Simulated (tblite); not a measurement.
**C2H2F2O2 (SMILES FC1(F)OCO1): GFN1-xTB**

What is the electronic atomisation energy of C2H2F2O2 at GFN1-xTB? 

The calculation is run with tblite 0.8.0.

14 further runs of the same task are left out: 14 set aside as unsound or not needed.

**1. Starting point**

C2H2F2O2: 8 atoms, total charge 0, spin state singlet. SMILES: `FC1(F)OCO1`. Geometry: relaxed at GFN2-xTB.

Bond lengths: F1–C2 1.337 Å, C2–F3 1.337 Å, C2–O4 1.368 Å, O4–C5 1.424 Å, C2–O6 1.368 Å, C5–O6 1.424 Å, C5–H7 1.094 Å, C5–H8 1.094 Å. Some angles: F1–C2–F3 105.0°, F1–C2–O4 114.1°, F1–C2–O6 114.1°, F3–C2–O4 114.0°, F3–C2–O6 114.0°, O4–C2–O6 95.9°, C2–O4–C5 86.6°, O4–C5–O6 91.0°, C2–O6–C5 86.6°, O4–C5–H7 113.0°.

**2. Energy and forces at GFN1-xTB**

script.py reads:

```python
"""GFN1-xTB energy and gradient with ASE"""
import json
import numpy as np
from ase import Atoms
from tblite.ase import TBLite
from ase.units import Debye

mol = Atoms(
    symbols=["F", "C", "F", "O", "C", "O", "H", "H"],
    positions=[
        [0.206380, -1.622600, 1.174240],
        [0.544620, -0.551970, 0.449210],
        [1.877210, -0.480300, 0.537660],
        [0.071680, -0.574850, -0.834380],
        [-0.620260, 0.627020, -0.510210],
        [-0.100500, 0.597400, 0.815200],
        [-1.708170, 0.516360, -0.545440],
        [-0.270960, 1.488940, -1.086270],
    ],
)
start = mol.get_positions()

mol.calc = TBLite(method="GFN1-xTB", accuracy=0.1, spin_polarization=1.0, verbosity=0)
print(f"E: {mol.get_potential_energy():.6f} eV")
print(f"Dipole: {np.linalg.norm(mol.get_dipole_moment()) / Debye:.4f} D")
for a, q in zip(mol, mol.get_charges()):
    print(f"{a.symbol}{a.index + 1} {q:+.4f}")
print("Forces (eV/angstrom):")
for a, F in zip(mol, mol.get_forces()):
    print(f"{a.symbol:<2} {F[0]:11.6f} {F[1]:11.6f} {F[2]:11.6f}")
json.dump(dict(energy=mol.get_potential_energy(), forces=mol.get_forces().tolist(), dipole=mol.get_dipole_moment().tolist(), charges=mol.get_charges().tolist(),
               symbols=mol.get_chemical_symbols(), start=start.tolist(), final=mol.positions.tolist()), open("results.json", "w"))
```

Command:

```console
$ python script.py
```

Standard output:

```text
E: -679.765417 eV
Dipole: 3.2740 D
F1 -0.2367
C2 +0.8212
F3 -0.2373
O4 -0.4420
C5 +0.4063
O6 -0.4419
H7 +0.0652
H8 +0.0652
Forces (eV/angstrom):
F    -0.152342   -0.044629    0.017963
C     0.439296   -0.430965    0.344268
F     0.068685    0.111832   -0.073193
O    -0.124442   -0.121634   -0.556385
C     0.048257   -0.057186    0.038621
O    -0.215010    0.472845    0.283645
H    -0.113436   -0.023031    0.005827
H     0.048993    0.092768   -0.060746
```

Wall time 0.35 s (1 thread of Intel Xeon at 2.50GHz (Skylake/Cascade Lake), shared host).

**3. The C atom: a single-point energy at GFN1-xTB**

run.py reads:

```python
import json
import numpy as np
from ase import Atoms
from tblite.ase import TBLite
from ase.units import Hartree
from ase.units import Debye

atoms = Atoms(
    symbols=["C"],
    positions=[
        [0.000000, 0.000000, 0.000000],
    ],
)
start = atoms.get_positions()

atoms.calc = TBLite(
    method="GFN1-xTB",
    charge=0,
    multiplicity=3,
    accuracy=0.1,
    spin_polarization=1.0,
    verbosity=0,
)
print(f"Energy: {atoms.get_potential_energy() / Hartree:.6f} Eh")
print(f"Dipole: {np.linalg.norm(atoms.get_dipole_moment()) / Debye:.4f} D")
for a, q in zip(atoms, atoms.get_charges()):
    print(f"{a.symbol}{a.index + 1} {q:+.4f}")
json.dump(dict(energy=atoms.get_potential_energy(), forces=atoms.get_forces().tolist(), dipole=atoms.get_dipole_moment().tolist(), charges=atoms.get_charges().tolist(),
               symbols=atoms.get_chemical_symbols(), start=start.tolist(), final=atoms.positions.tolist()), open("results.json", "w"))
```

Run the same way, it converges to -1.78467 Eh (log not shown).

**4. The F atom: the energy at GFN1-xTB**

input.xyz reads:

```xyz
1
start geometry
F      0.000000     0.000000     0.000000
```

xtb_job.py reads:

```python
import json
import numpy as np
from tblite.interface import Calculator
from tblite.interface import symbols_to_numbers

symbols = list(map(str, np.loadtxt("input.xyz", skiprows=2, usecols=0, dtype=str, ndmin=1)))
numbers = np.array(symbols_to_numbers(symbols))
positions = np.loadtxt("input.xyz", skiprows=2, usecols=(1, 2, 3), ndmin=2) / 0.529177210903

calculator = Calculator("GFN1-xTB", numbers, positions, charge=0, uhf=1)
calculator.set("accuracy", 0.1)
calculator.add("spin-polarization", 1.0)
result = calculator.singlepoint()

print(f"Energy: {result.get('energy') * 27.211386:.8f} eV")
eps = np.atleast_2d(result.get("orbital-energies")) * 27.211386
occ = np.atleast_2d(result.get("orbital-occupations"))
filled = occ.sum(axis=0) if eps.shape[0] == 1 else occ[0]
homo = np.nonzero(filled > 0.5)[0].max()
print(f"HOMO {eps[0, homo]:.4f} eV")
if homo + 1 < eps.shape[1]:
    print(f"LUMO {eps[0, homo + 1]:.4f} eV, gap {eps[0, homo + 1] - eps[0, homo]:.4f} eV")
mu = result.get("dipole") * 2.541746
print(f"dipole: {np.linalg.norm(mu):.4f} D, components " + " ".join(f"{c:.4f}" for c in mu))
q = result.get("charges")
print("Charges:", " ".join(f"{s}{i + 1}={c:+.4f}" for i, (s, c) in enumerate(zip(symbols, q))))
out = {k: np.asarray(result.get(k)).tolist() for k in ("energy", "gradient", "charges", "dipole", "orbital-energies", "orbital-occupations")}
out.update(symbols=symbols, positions=(positions * 0.529177210903).tolist())
json.dump(out, open("results.json", "w"))
```

Run the same way, it converges to -5.01191 Eh (log not shown).

**5. The H atom: a single-point energy at GFN1-xTB**

script.py reads:

```python
"""GFN1-xTB single point"""
import json
import numpy as np
from tblite.interface import Calculator

symbols = ["H"]
numbers = np.array([1])
positions = np.array([  # bohr
    [0.000000, 0.000000, 0.000000],
])

calculator = Calculator("GFN1-xTB", numbers, positions, charge=0, uhf=1)
calculator.set("verbosity", 0)
calculator.set("accuracy", 0.1)
calculator.add("spin-polarization", 1.0)
res = calculator.singlepoint()

print(f"Total energy: {res.get('energy') * 27.211386:.8f} eV")
eps = np.atleast_2d(res.get("orbital-energies")) * 27.211386
occ = np.atleast_2d(res.get("orbital-occupations"))
filled = occ.sum(axis=0) if eps.shape[0] == 1 else occ[0]
homo = np.nonzero(filled > 0.5)[0].max()
print(f"HOMO {eps[0, homo]:.4f} eV")
if homo + 1 < eps.shape[1]:
    print(f"LUMO {eps[0, homo + 1]:.4f} eV, gap {eps[0, homo + 1] - eps[0, homo]:.4f} eV")
mu = res.get("dipole") * 2.541746
print(f"Dipole moment: {np.linalg.norm(mu):.4f} D, components " + " ".join(f"{c:.4f}" for c in mu))
q = res.get("charges")
print("Charges:", " ".join(f"{s}{i + 1}={c:+.4f}" for i, (s, c) in enumerate(zip(symbols, q))))
out = {k: np.asarray(res.get(k)).tolist() for k in ("energy", "gradient", "charges", "dipole", "orbital-energies", "orbital-occupations")}
out.update(symbols=symbols, positions=(positions * 0.529177210903).tolist())
json.dump(out, open("results.json", "w"))
```

Run the same way, it converges to -0.43724 Eh (log not shown).

**6. The O atom: a single-point energy at GFN1-xTB**

script.py reads:

```python
"""GFN1-xTB single point"""
import json
import numpy as np
from tblite.interface import Calculator

symbols = ["O"]
numbers = np.array([8])
positions = np.array([  # bohr
    [0.000000, 0.000000, 0.000000],
])

tb = Calculator("GFN1-xTB", numbers, positions, charge=0, uhf=2)
tb.set("accuracy", 0.1)
tb.add("spin-polarization", 1.0)
result = tb.singlepoint()

print(f"Total energy: {result.get('energy') * 627.5095:.8f} kcal/mol")
eps = np.atleast_2d(result.get("orbital-energies")) * 27.211386
occ = np.atleast_2d(result.get("orbital-occupations"))
filled = occ.sum(axis=0) if eps.shape[0] == 1 else occ[0]
homo = np.nonzero(filled > 0.5)[0].max()
print(f"HOMO {eps[0, homo]:.4f} eV")
if homo + 1 < eps.shape[1]:
    print(f"LUMO {eps[0, homo + 1]:.4f} eV, gap {eps[0, homo + 1] - eps[0, homo]:.4f} eV")
mu = result.get("dipole") * 2.541746
print(f"|mu|: {np.linalg.norm(mu):.4f} D, components " + " ".join(f"{c:.4f}" for c in mu))
q = result.get("charges")
print("Charges:", " ".join(f"{s}{i + 1}={c:+.4f}" for i, (s, c) in enumerate(zip(symbols, q))))
out = {k: np.asarray(result.get(k)).tolist() for k in ("energy", "gradient", "charges", "dipole", "orbital-energies", "orbital-occupations")}
out.update(symbols=symbols, positions=(positions * 0.529177210903).tolist())
json.dump(out, open("results.json", "w"))
```

Run the same way, it converges to -4.40654 Eh (log not shown).

**7. Results**

Level: GFN1-xTB.

| quantity | value |
| --- | --- |
| molecule: total energy | -24.98092 Eh |
| molecule: dipole moment | 3.27 D |
| molecule: largest force on an atom | 0.705 eV/Å |
| C atom: total energy | -1.78467 Eh |
| C atom: dipole moment | 0.00 D |
| C atom: largest force on an atom | 0.000 eV/Å |
| F atom: total energy | -5.01191 Eh |
| F atom: dipole moment | 0.00 D |
| F atom: HOMO energy (as the program lists it) | -18.09 eV |
| F atom: largest force on an atom | 0.000 eV/Å |
| H atom: total energy | -0.43724 Eh |
| H atom: dipole moment | 0.00 D |
| H atom: HOMO energy (as the program lists it) | -12.87 eV |
| H atom: largest force on an atom | 0.000 eV/Å |
| O atom: total energy | -4.40654 Eh |
| O atom: dipole moment | 0.00 D |
| O atom: HOMO energy (as the program lists it) | -19.40 eV |
| O atom: largest force on an atom | 0.000 eV/Å |
| electronic atomisation energy | 46.265 eV |

In words: Taking the molecule apart into free atoms costs 46.26 eV (1067 kcal/mol), before zero-point energy and without spin-orbit coupling. The largest force (molecule) is 0.71 eV/Å: the shape isn't a stationary point for this species at this level. Tight-binding and semi-empirical models aren't fitted to free atoms, so this value can be far from the true one.
